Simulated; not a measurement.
# TeRu: what a guessed cell relaxes into

The task: take a trial cell of TeRu to zero force and stress.

Program: an electronic-structure code. Level of theory: DFT PBE, scalar-relativistic, plane waves, PAW. These are calculated values, not measurements.

## 1. The structure to begin with

The structure is tetragonal, space group P4/mmm (No. 123). The conventional cell has a = 3.247 Å, b = 3.247 Å, c = 3.895 Å, α = 90.00°, β = 90.00°, γ = 90.00°. Te (site symmetry 4/mmm) is surrounded by 8 Ru at 3.01 Å and 4 Te at 3.25 Å. Around Ru (site symmetry 4/mmm) lie 8 Te at 3.01 Å and 4 Ru at 3.25 Å.

Structure file:

```
CELL_PARAMETERS angstrom
3.24749 0.00000 0.00000
0.00000 3.24749 0.00000
0.00000 0.00000 3.89471
ATOMIC_POSITIONS crystal
Te 0.00000 0.00000 0.00000
Ru 0.50000 0.50000 0.50000
```

A structure generator made this guess: species swapped into a database cell of CdPd (P4/mmm, No. 123), with Te on the Cd sites and Ru on the Pd sites. Lengths come from tabulated atomic sizes and are only a guess.

## 2. The guess as it stands, on a coarse mesh

File input.yaml:

```yaml
crystal:
  lattice:
    - [3.24748887, 0.0, 0.0]
    - [0.0, 3.24748887, 0.0]
    - [0.0, 0.0, 3.89471265]
  atoms:
    - { symbol: Te, position: [0.0, 0.0, 0.0] }
    - { symbol: Ru, position: [0.5, 0.5, 0.5] }
basis:
  ecutwfc: 420
kpoints:
  mp_grid: { grid: [6, 6, 4] }
hamiltonian:
  xc: pbe
scf:
  occupations: { method: gaussian, width: 0.1 }
  lower_state_search: "off"
output:
  forces: true
  stress: true
  eigenvalues: true
```

Command:

```sh
dft run input.yaml --threads 1 --pin off --max-ram 2560MiB --backend cpu --events-out ev --progress --plain --runs-dir out
```

What it wrote, cut to the lines that bear on the results:

```text
[...]
SCF converged after 6 iterations
Free energy (F): -12857.501152 eV
[...]
E sigma→0 (E₀):  -12857.495755 eV
Entropy (-TS):   -0.010794 eV (-5.397 meV/atom)
Fermi energy:    15.770590 eV
[...]
--- Forces (eV/Å), atoms counted from 1 ---
  atom   1  Te     0.00000000     0.00000000     0.00000000
  atom   2  Ru     0.00000000     0.00000000     0.00000000
[...]
--- Stress (GPa, compression-positive) ---
       -8.932186       0.000000       0.000000
        0.000000      -8.932186       0.000000
        0.000000       0.000000     -20.594233
  P = ⅓ Tr σ = -12.8195 GPa (-128.195 kbar)
--- Band table (eV; the first three rows and the last of 30) ---
  k-point 0: bands = ["-56.2258", "-26.2330", "-26.2330", "-26.2086", "-22.0035", "-21.9460", "-21.9429", "-21.9243", "-21.9243", "1.8789", "12.9654", "13.0676", "13.1275", "15.1182", "15.1182", "15.6441", "16.1644", "16.1644", "18.2313", "23.0860"]
[...]
```

It took 1.5 s on 1 thread of Arm Neoverse V1, shared host; peak memory 0.3 GiB.

The probe gives pressure -12.8 GPa, largest force 0.00 eV/Å, gap on this mesh none (metal). A cheap, loose relaxation comes first.

## 3. A loose first relaxation

input.yaml: that of step 2 with these lines changed.

```diff
@@ -21 +21,6 @@
   eigenvalues: true
+relax:
+  adjacent_minimum: "off"
+  f_tol: 0.04
+  max_steps: 70
+  cell: { stress_tol: 0.4 }
```

Command:

```sh
dft run input.yaml --threads 1 --pin off --max-ram 2560MiB --backend cpu --events-out ev --progress --plain --runs-dir out
```

What it wrote:

```text
Warning: RAYON_NUM_THREADS=1 ignored (pool sized by the plan → 1); use --threads N
Engine: dft, aarch64-unknown-linux-gnu
Pseudopotentials: kind: paw
Pseudopotential: Te, paw, valence charge 16, recommended cutoff 420 eV (normal), Te.paw
Pseudopotential: Ru, paw, valence charge 16, recommended cutoff 420 eV (normal), Ru.paw
Functional definition: PBE
  parameter kappa = 0.804
  parameter beta = 0.06672455060314922
  exchange = pbe_x(kappa = kappa, mu = beta*pi^2/3)
  correlation = pbe_c(beta = beta)
Crystal: 2 atoms, lattice volume = 41.074 Å³
Basis set: ecut = 420 eV, 813 PW (Γ), exchange–correlation on 48×48×54 points (8 copies of the dense FFT grid, shifted against one another)
Bands: 20, of which v1, the nominal top of the filled ones, is band 16 counted from 1 (15 counted from 0)
Symmetry: 16 space group operations
Space group: P4/mmm (ITA 123), of the structure as read, at distance tolerance 3.5e-5 Å
k-points: 30 of 144
Non-local potential: Te, projectors of the file, l = 0: 2, l = 1: 2, l = 2: 2, l = 3: 2
Non-local potential: Ru, projectors of the file, l = 0: 3, l = 1: 2, l = 2: 2, l = 3: 1
PAW form: soft (Blöchl's): semilocal exchange-correlation on the pseudo side does not see the compensation charge
PAW one-centre angular grid: Te, 590 points (default); XC on 64 Gauss nodes
PAW one-centre angular grid: Ru, 590 points (default); XC on 64 Gauss nodes
Initial density: superposition of atomic densities (neutral atoms: chi_scale 0, normalization atom), corrected by the library's trained network
Initial wavefunctions: pseudopotential atomic-orbital guess
Functional: x = pbe(κ = 0.804, μ = 0.2195149727645171), c = pbe(β = 0.06672455060314922)
SCF iter   1: F=—  HF=-12857.502973 eV  |F-HF|=—  |Δ(HF+E_count)|=         —  Δρ=7.77e-3  dr2=1.41e-2  ethr=1.77e-3  ⟨swp⟩=5.1  Hψ=2777  notcnv=0
preconditioner: auto → Kerker (q_TF=auto, 2.617 Å⁻¹)  [metal: Δε(μ)=0.084 eV  Ē_g=7.219 eV  σ=0.100 eV  W_gap=0.44  n_scr=14 (ndim 8)  ℏωp=21.7 eV  f_vac=0.000  D(μ)=2.22/eV (n_scr^D=18)]
SCF iter   2: F=—  HF=-12857.501739 eV  |F-HF|=—  |Δ(HF+E_count)|=   1.23e-3  Δρ=4.06e-3  dr2=4.59e-3  ethr=4.41e-5  ⟨swp⟩=1.9  Hψ=902  notcnv=0
SCF iter   3: F=—  HF=-12857.501180 eV  |F-HF|=—  |Δ(HF+E_count)|=   5.60e-4  Δρ=4.00e-4  dr2=8.10e-5  ethr=1.43e-5  ⟨swp⟩=1.2  Hψ=608  notcnv=0
SCF iter   4: F=—  HF=-12857.501152 eV  |F-HF|=—  |Δ(HF+E_count)|=   2.77e-5  Δρ=9.31e-5  dr2=2.73e-6  ethr=2.53e-7  ⟨swp⟩=2.1  Hψ=892  notcnv=0
SCF iter   5: F=—  HF=-12857.501152 eV  |F-HF|=—  |Δ(HF+E_count)|=   3.31e-7  Δρ=3.09e-5  dr2=4.88e-7  ethr=8.53e-9  ⟨swp⟩=2.6  Hψ=1093  notcnv=0
SCF iter   6: F=-12857.501152 eV  HF=-12857.501152 eV  |F-HF|=1.07e-8  |Δ(HF+E_count)|=   5.23e-8  Δρ=6.93e-6  dr2=2.62e-8  ethr=3.13e-10  ⟨swp⟩=6.4  Hψ=2625  notcnv=0
SCF 1 converged in 6 iterations: F = -12857.501152 eV  dr2 = 2.62e-8
relax step   1: F+E_penalty+E_count = -12857.50115178 eV  Δ(F+E_penalty+E_count) = +0.000e0 eV  max|allowed force component| = 3.155e-30 eV/Å  Δτ_max = 0.0000 Å  P = -12.820 GPa  Ω = 41.074 Å³  (6 SCF iters, dr2 threshold 1.00e-7 eV, accepted)
Crystal: 2 atoms, lattice volume = 37.642 Å³
Basis set: ecut = 420 eV, 733 PW (Γ), exchange–correlation on 48×48×54 points (8 copies of the dense FFT grid, shifted against one another)
Initial density: handed on by an earlier stage of this run
Initial wavefunctions: those handed on with the density
iter 1 solved again at ethr=1.61e-5 eV; its pass at ethr=3.10e-3 eV (dr2=5.15e-3 eV) is discarded
SCF iter   1: F=—  HF=-12857.748363 eV  |F-HF|=—  |Δ(HF+E_count)|=         —  Δρ=3.91e-3  dr2=5.37e-3  ethr=1.61e-5  ⟨swp⟩=2.1  Hψ=3856  notcnv=0
preconditioner: auto → none  [insulator: Δε(μ)=0.120 eV  Ē_g=7.792 eV  σ=0.100 eV  W_gap=0.60  n_scr=14 (ndim 8)  ℏωp=22.6 eV  f_vac=0.000  D(μ)=1.79/eV (n_scr^D=18)  ε∞_Penn≈9.4]
SCF iter   2: F=—  HF=-12857.747506 eV  |F-HF|=—  |Δ(HF+E_count)|=   8.57e-4  Δρ=1.40e-3  dr2=3.48e-4  ethr=1.61e-5  ⟨swp⟩=2.1  Hψ=769  notcnv=0
SCF iter   3: F=—  HF=-12857.747547 eV  |F-HF|=—  |Δ(HF+E_count)|=   4.11e-5  Δρ=4.42e-4  dr2=3.53e-5  ethr=1.09e-6  ⟨swp⟩=1.1  Hψ=602  notcnv=0
SCF iter   4: F=—  HF=-12857.747565 eV  |F-HF|=—  |Δ(HF+E_count)|=   1.81e-5  Δρ=5.65e-5  dr2=9.23e-7  ethr=1.10e-7  ⟨swp⟩=2.3  Hψ=996  notcnv=0
iter 5 did not close the SCF: its close was put off for the readings that it lacked (scf_convergence_deferred on its scf_iter line)
SCF iter   5: F=-12857.747565 eV  HF=-12857.747565 eV  |F-HF|=1.59e-8  |Δ(HF+E_count)|=   1.87e-7  Δρ=1.48e-5  dr2=4.84e-8  ethr=2.88e-9  ⟨swp⟩=2.2  Hψ=925  notcnv=0
SCF iter   6: F=-12857.747565 eV  HF=-12857.747565 eV  |F-HF|=2.43e-9  |Δ(HF+E_count)|=   1.10e-9  Δρ=3.44e-6  dr2=3.21e-9  ethr=1.51e-10  ⟨swp⟩=3.3  Hψ=2363  notcnv=0
SCF 2 converged in 6 iterations: F = -12857.747565 eV  dr2 = 3.21e-9
relax step   2: F+E_penalty+E_count = -12857.74756487 eV  Δ(F+E_penalty+E_count) = -2.464e-1 eV  max|allowed force component| = 9.762e-30 eV/Å  Δτ_max = 0.0000 Å  P = -4.070 GPa  Ω = 37.642 Å³  energy of the carried Pulay correction = +9.226e-4 eV  (6 SCF iters, dr2 threshold 2.00e-7 eV, accepted)
Crystal: 2 atoms, lattice volume = 36.479 Å³
Basis set: ecut = 420 eV, 707 PW (Γ), exchange–correlation on 48×48×54 points (8 copies of the dense FFT grid, shifted against one another)
iter 1 solved again at ethr=4.50e-5 eV; its pass at ethr=3.10e-3 eV (dr2=1.44e-2 eV) is discarded
SCF iter   1: F=—  HF=-12857.825720 eV  |F-HF|=—  |Δ(HF+E_count)|=         —  Δρ=7.93e-3  dr2=1.36e-2  ethr=4.50e-5  ⟨swp⟩=1.8  Hψ=3636  notcnv=0
preconditioner: auto → Kerker (q_TF=auto, 2.669 Å⁻¹)  [metal: Δε(μ)=0.049 eV  Ē_g=8.011 eV  σ=0.100 eV  W_gap=0.26  n_scr=14 (ndim 8)  ℏωp=23.0 eV  f_vac=0.000  D(μ)=2.48/eV (n_scr^D=26)]
SCF iter   2: F=—  HF=-12857.824212 eV  |F-HF|=—  |Δ(HF+E_count)|=   1.51e-3  Δρ=4.09e-3  dr2=4.37e-3  ethr=4.24e-5  ⟨swp⟩=1.0  Hψ=600  notcnv=0
SCF iter   3: F=—  HF=-12857.823508 eV  |F-HF|=—  |Δ(HF+E_count)|=   7.05e-4  Δρ=6.77e-4  dr2=2.74e-4  ethr=1.37e-5  ⟨swp⟩=1.7  Hψ=666  notcnv=0
SCF iter   4: F=—  HF=-12857.823455 eV  |F-HF|=—  |Δ(HF+E_count)|=   5.29e-5  Δρ=2.16e-4  dr2=1.71e-5  ethr=8.55e-7  ⟨swp⟩=2.0  Hψ=799  notcnv=0
SCF iter   5: F=—  HF=-12857.823458 eV  |F-HF|=—  |Δ(HF+E_count)|=   2.55e-6  Δρ=4.45e-5  dr2=6.05e-7  ethr=5.34e-8  ⟨swp⟩=2.1  Hψ=964  notcnv=0
SCF iter   6: F=-12857.823457 eV  HF=-12857.823458 eV  |F-HF|=1.71e-8  |Δ(HF+E_count)|=   1.04e-7  Δρ=1.29e-5  dr2=5.06e-8  ethr=6.25e-10  ⟨swp⟩=6.3  Hψ=2712  notcnv=0
SCF 3 converged in 6 iterations: F = -12857.823457 eV  dr2 = 5.06e-8
relax step   3: F+E_penalty+E_count = -12857.82345749 eV  Δ(F+E_penalty+E_count) = -7.589e-2 eV  max|allowed force component| = 2.219e-29 eV/Å  Δτ_max = 0.0000 Å  P = +0.359 GPa  Ω = 36.479 Å³  energy of the carried Pulay correction = +1.220e-3 eV  (6 SCF iters, dr2 threshold 2.00e-7 eV, accepted)
[... from here on, the SCF cycles and remarks between the steps are left out ...]
relax step   4: F+E_penalty+E_count = -12857.83643379 eV  Δ(F+E_penalty+E_count) = -1.298e-2 eV  max|allowed force component| = 1.006e-29 eV/Å  Δτ_max = 0.0000 Å  P = -0.310 GPa  Ω = 36.669 Å³  energy of the carried Pulay correction = +1.130e-3 eV  (6 SCF iters, dr2 threshold 2.00e-7 eV, accepted)
relax step   5: F+E_penalty+E_count = -12857.83687517 eV  Δ(F+E_penalty+E_count) = -4.414e-4 eV  max|allowed force component| = 3.155e-30 eV/Å  Δτ_max = 0.0000 Å  P = +0.056 GPa  Ω = 36.569 Å³  energy of the carried Pulay correction = +1.156e-3 eV  (6 SCF iters, dr2 threshold 2.00e-7 eV, accepted)
relax step   6: F+E_penalty+E_count = -12857.84075280 eV  Δ(F+E_penalty+E_count) = -3.878e-3 eV  max|allowed force component| = 2.445e-29 eV/Å  Δτ_max = 0.0000 Å  P = +0.848 GPa  Ω = 36.343 Å³  energy of the carried Pulay correction = +1.204e-3 eV  (7 SCF iters, accepted)
relax step   7: F+E_penalty+E_count = -12857.80885993 eV  Δ(F+E_penalty+E_count) = +3.189e-2 eV  max|allowed force component| = 3.155e-30 eV/Å  Δτ_max = 0.0000 Å  P = +3.038 GPa  Ω = 35.873 Å³  energy of the carried Pulay correction = +1.297e-3 eV  (6 SCF iters, dr2 threshold 2.00e-7 eV, rejected (line search))
relax step   8: F+E_penalty+E_count = -12857.84392157 eV  Δ(F+E_penalty+E_count) = -3.169e-3 eV  max|allowed force component| = 3.155e-30 eV/Å  Δτ_max = 0.0000 Å  P = +0.216 GPa  Ω = 36.492 Å³  energy of the carried Pulay correction = +1.152e-3 eV  (7 SCF iters, accepted)
relax step   9: F+E_penalty+E_count = -12857.84481328 eV  Δ(F+E_penalty+E_count) = -8.917e-4 eV  max|allowed force component| = 1.637e-29 eV/Å  Δτ_max = 0.0000 Å  P = -0.228 GPa  Ω = 36.615 Å³  energy of the carried Pulay correction = +1.098e-3 eV  (6 SCF iters, dr2 threshold 2.00e-7 eV, accepted)
relax step  10: F+E_penalty+E_count = -12857.84605993 eV  Δ(F+E_penalty+E_count) = -1.247e-3 eV  max|allowed force component| = 9.269e-30 eV/Å  Δτ_max = 0.0000 Å  P = +0.014 GPa  Ω = 36.542 Å³  energy of the carried Pulay correction = +1.130e-3 eV  (6 SCF iters, dr2 threshold 2.00e-7 eV, accepted)
relax step  11: F+E_penalty+E_count = -12857.84497068 eV  Δ(F+E_penalty+E_count) = +1.089e-3 eV  max|allowed force component| = 3.155e-30 eV/Å  Δτ_max = 0.0000 Å  P = +0.014 GPa  Ω = 36.542 Å³  stress off target by 4.04e-1 GPa  SCF on the basis re-selected at this cell (its energy is not comparable with the rows above)  (6 SCF iters)
relax step  12: F+E_penalty+E_count = -12857.84523095 eV  Δ(F+E_penalty+E_count) = -2.603e-4 eV  max|allowed force component| = 2.958e-30 eV/Å  Δτ_max = 0.0000 Å  P = -0.022 GPa  Ω = 36.554 Å³  energy of the carried Pulay correction = -5.951e-7 eV  (6 SCF iters, dr2 threshold 2.00e-7 eV, accepted)
iter 1 solved again at ethr=5.81e-8 eV; its pass at ethr=3.10e-3 eV (dr2=1.86e-5 eV) is discarded
SCF iter   1: F=—  HF=-12857.845215 eV  |F-HF|=—  |Δ(HF+E_count)|=         —  Δρ=7.58e-5  dr2=4.65e-8  ethr=5.81e-8  ⟨swp⟩=3.2  Hψ=4416  notcnv=0
preconditioner: auto → Kerker (q_TF=auto, 2.668 Å⁻¹)  [metal: Δε(μ)=0.014 eV  Ē_g=7.990 eV  σ=0.100 eV  W_gap=0.08  n_scr=10 (ndim 8)  ℏωp=23.0 eV  f_vac=0.000  D(μ)=3.32/eV (n_scr^D=32)]
SCF iter   2: F=—  HF=-12857.845229 eV  |F-HF|=—  |Δ(HF+E_count)|=   1.48e-5  Δρ=3.85e-5  dr2=1.18e-8  ethr=1.45e-10  ⟨swp⟩=2.1  Hψ=968  notcnv=0
iter 3 did not close the SCF: its close was put off for the readings that it lacked (scf_convergence_deferred on its scf_iter line)
SCF iter   3: F=-12857.845231 eV  HF=-12857.845231 eV  |F-HF|=7.99e-10  |Δ(HF+E_count)|=   1.57e-6  Δρ=9.96e-7  dr2=3.60e-11  ethr=3.68e-11  ⟨swp⟩=1.0  Hψ=600  notcnv=0
iter 4 did not close the SCF: its close was put off for the readings that it lacked (scf_convergence_deferred on its scf_iter line)
SCF iter   4: F=-12857.845231 eV  HF=-12857.845231 eV  |F-HF|=3.64e-12  |Δ(HF+E_count)|=  8.19e-10  Δρ=1.69e-7  dr2=3.74e-12  ethr=1.00e-12  ⟨swp⟩=1.7  Hψ=773  notcnv=0
iter 5 did not close the SCF: its close was put off for the readings that it lacked (scf_convergence_deferred on its scf_iter line)
SCF iter   5: F=-12857.845231 eV  HF=-12857.845231 eV  |F-HF|=1.82e-12  |Δ(HF+E_count)|=  1.82e-12  Δρ=4.89e-8  dr2=4.61e-13  ethr=1.00e-12  ⟨swp⟩=1.0  Hψ=600  notcnv=0
iter 6 did not close the SCF: its close was put off for the readings that it lacked (scf_convergence_deferred on its scf_iter line)
SCF iter   6: F=-12857.845231 eV  HF=-12857.845231 eV  |F-HF|=0.00e0  |Δ(HF+E_count)|=  3.64e-12  Δρ=8.23e-9  dr2=1.26e-14  ethr=1.00e-12  ⟨swp⟩=1.0  Hψ=600  notcnv=0
SCF iter   7: F=-12857.845231 eV  HF=-12857.845231 eV  |F-HF|=3.64e-12  |Δ(HF+E_count)|=    0.00e0  Δρ=2.06e-9  dr2=8.46e-16  ethr=1.00e-12  ⟨swp⟩=1.1  Hψ=1323  notcnv=0
SCF 13 converged in 7 iterations: F = -12857.845231 eV  dr2 = 8.46e-16
relax step  13: F+E_penalty+E_count = -12857.84523087 eV  Δ(F+E_penalty+E_count) = +8.093e-8 eV  max|allowed force component| = 2.958e-30 eV/Å  Δτ_max = 0.0000 Å  P = -0.022 GPa  Ω = 36.554 Å³  stress off target by 3.60e-2 GPa  SCF on the basis re-selected at this cell (its energy is not comparable with the rows above)  (7 SCF iters)
basis re-selected at this cell: Δ(F+E_penalty+E_count) = +8.093e-8 eV, ΔP = +0.000 GPa vs the last step (what re-selecting the basis moved, of the pressure what is left beyond the Pulay correction that the steps carried, after the strain that the cell walked since its last selection, with what the two solves' SCF thresholds leave and, on support functions, any second-order correction that the steps lacked; it is no measure of the basis error at this ecutwfc). This SCF's stress stands 3.60e-2 GPa from its target on what of the cell is left free (relax.cell.stress_tol is 4.00e-1 GPa) and its largest allowed force component is 2.96e-30 eV/Å (relax.f_tol is 4.00e-2 eV/Å): within both
SCF converged after 7 iterations
Free energy (F): -12857.845231 eV
Harris-Foulkes:  -12857.845231 eV  (|F-HF|=3.64e-12)
Internal energy: -12857.828608 eV  (E = F + TS)
E sigma→0 (E₀):  -12857.836920 eV
Entropy (-TS):   -0.016622 eV (-8.311 meV/atom)
Fermi energy:    18.572009 eV
--- Per-component energies (eV) ---
  E_band       = -248.424915
  E_kinetic    = 699.451033
  E_local      = -2186.564512  (includes V_loc(G=0)·N_el)
  E_nonlocal   = 36.680738
  E_hartree    = 1075.294966
  E_xc         = -315.446837
  E_vxc        = -344.226676  (∫ρ·V_xc dr)
  E_paw        = -8125.096053  (= ΣΔE_a)
  E_vpaw       = -604.355035  (= ΣTr[D̂ρ^β])
  E_aug_tail   = -0.000396  (compensation charges beyond the density's cutoff)
  E_ewald      = -4042.147548
  E_smearing   = -0.016622  (= −TS)
  E_closure    = 0.000000  (closes the sum)
  Σ components = -12857.845231   (vs F -12857.845231, Δ=0.00e0)
--- Forces (eV/Å), atoms counted from 1 ---
  atom   1  Te     0.00000000     0.00000000     0.00000000
  atom   2  Ru     0.00000000     0.00000000     0.00000000
  max |Σ_I F_I| component: 6.71e-30 eV/Å
--- Stress (GPa, compression-positive) ---
       -0.035960       0.000000       0.000000
        0.000000      -0.035960       0.000000
        0.000000       0.000000       0.005815
  P = ⅓ Tr σ = -0.0220 GPa (-0.220 kbar)
--- Band table (eV; the first three rows and the last of 30) ---
  k-point 0: bands = ["-53.8326", "-23.9006", "-23.8320", "-23.8320", "-19.4849", "-19.4614", "-19.4267", "-19.4267", "-19.4210", "3.7166", "15.0256", "15.0796", "17.3400", "17.3400", "17.4671", "17.6001", "17.6001", "18.1383", "22.2725", "26.1591"]
  k-point 1: bands = ["-53.8300", "-23.9449", "-23.8296", "-23.8296", "-19.4605", "-19.4578", "-19.4311", "-19.4311", "-19.4202", "4.5145", "12.9772", "15.3523", "15.7031", "15.7031", "17.5158", "17.5259", "20.0066", "20.0066", "23.6106", "24.9869"]
  k-point 2: bands = ["-53.8275", "-23.9889", "-23.8272", "-23.8272", "-19.4595", "-19.4355", "-19.4355", "-19.4306", "-19.4194", "5.8044", "10.2738", "15.0477", "15.0477", "15.6659", "17.5655", "18.7926", "22.2553", "22.2553", "23.8977", "24.3649"]
  k-point 29: bands = ["-53.8216", "-23.9793", "-23.8798", "-23.8798", "-19.4412", "-19.4412", "-19.4298", "-19.4123", "-19.4063", "8.6182", "11.7718", "11.9349", "11.9349", "18.5610", "18.6377", "20.2427", "20.2427", "20.3310", "21.0132", "21.3100"]
--- Relaxed structure (11 steps of the walk, 10 accepted, 2 SCFs on fresh bases) ---
  F+E_penalty+E_count = -12857.84523087 eV   max|allowed force component| = 2.958e-30 eV/Å   (the final SCF, on the basis selected at the relaxed cell)
  cell:  # Å, volume = 36.5536 Å³
    - [3.3594060257426728, 6.797707971328941e-34, 0.0]
    - [-4.531805314219294e-35, 3.3594060257426728, 0.0]
    - [0.0, 0.0, 3.2389596829004206]
  atoms:
    - { symbol: Te, position: [-2.8262636943911746e-35, -2.3166095855665365e-36, 0.0] }
    - { symbol: Ru, position: [0.5, 0.5, 0.5] }
```

Wall time 20 s (1 thread of Arm Neoverse V1, shared host); peak memory 0.32 GiB.

The steps of the relaxation:

| step | E - E(step 1) (eV/cell) | largest force component (eV/Å) | pressure (GPa) | volume (Å³) |
| --- | --- | --- | --- | --- |
| 1 | 0.0000 | 0.0000 | -12.82 | 41.07 |
| 2 | -0.2464 | 0.0000 | -4.07 | 37.64 |
| 3 | -0.3223 | 0.0000 | 0.36 | 36.48 |
| 4 | -0.3353 | 0.0000 | -0.31 | 36.67 |
| 5 | -0.3357 | 0.0000 | 0.06 | 36.57 |
| 6 | -0.3396 | 0.0000 | 0.85 | 36.34 |
| 7 | -0.3077 | 0.0000 | 3.04 | 35.87 |
| 8 | -0.3428 | 0.0000 | 0.22 | 36.49 |
| 9 | -0.3437 | 0.0000 | -0.23 | 36.62 |
| 10 | -0.3449 | 0.0000 | 0.01 | 36.54 |
| 11 | -0.3438 | 0.0000 | 0.01 | 36.54 |
| 12 | -0.3441 | 0.0000 | -0.02 | 36.55 |
| 13 | -0.3441 | 0.0000 | -0.02 | 36.55 |

Step 1 is the start. Steps 11, 13 each repeat the geometry before them on a plane-wave basis chosen anew, so the energy can jump there without any move. Step 7 was tried and not accepted.

|  | before | after | change |
| --- | --- | --- | --- |
| a (Å) | 3.247 | 3.359 | +3.4 % |
| b (Å) | 3.247 | 3.359 | +3.4 % |
| c (Å) | 3.895 | 3.239 | -16.8 % |
| volume (Å³/atom) | 20.54 | 18.28 | -11.0 % |
| shortest distance (Å) | 3.011 | 2.875 | -4.5 % |
| space group (0.01 Å) | P4/mmm | P4/mmm | same |

Forces and stress were held to the start's 16 operations: a distortion of lower symmetry was not tested.

(Continued in part 2 of 3.)
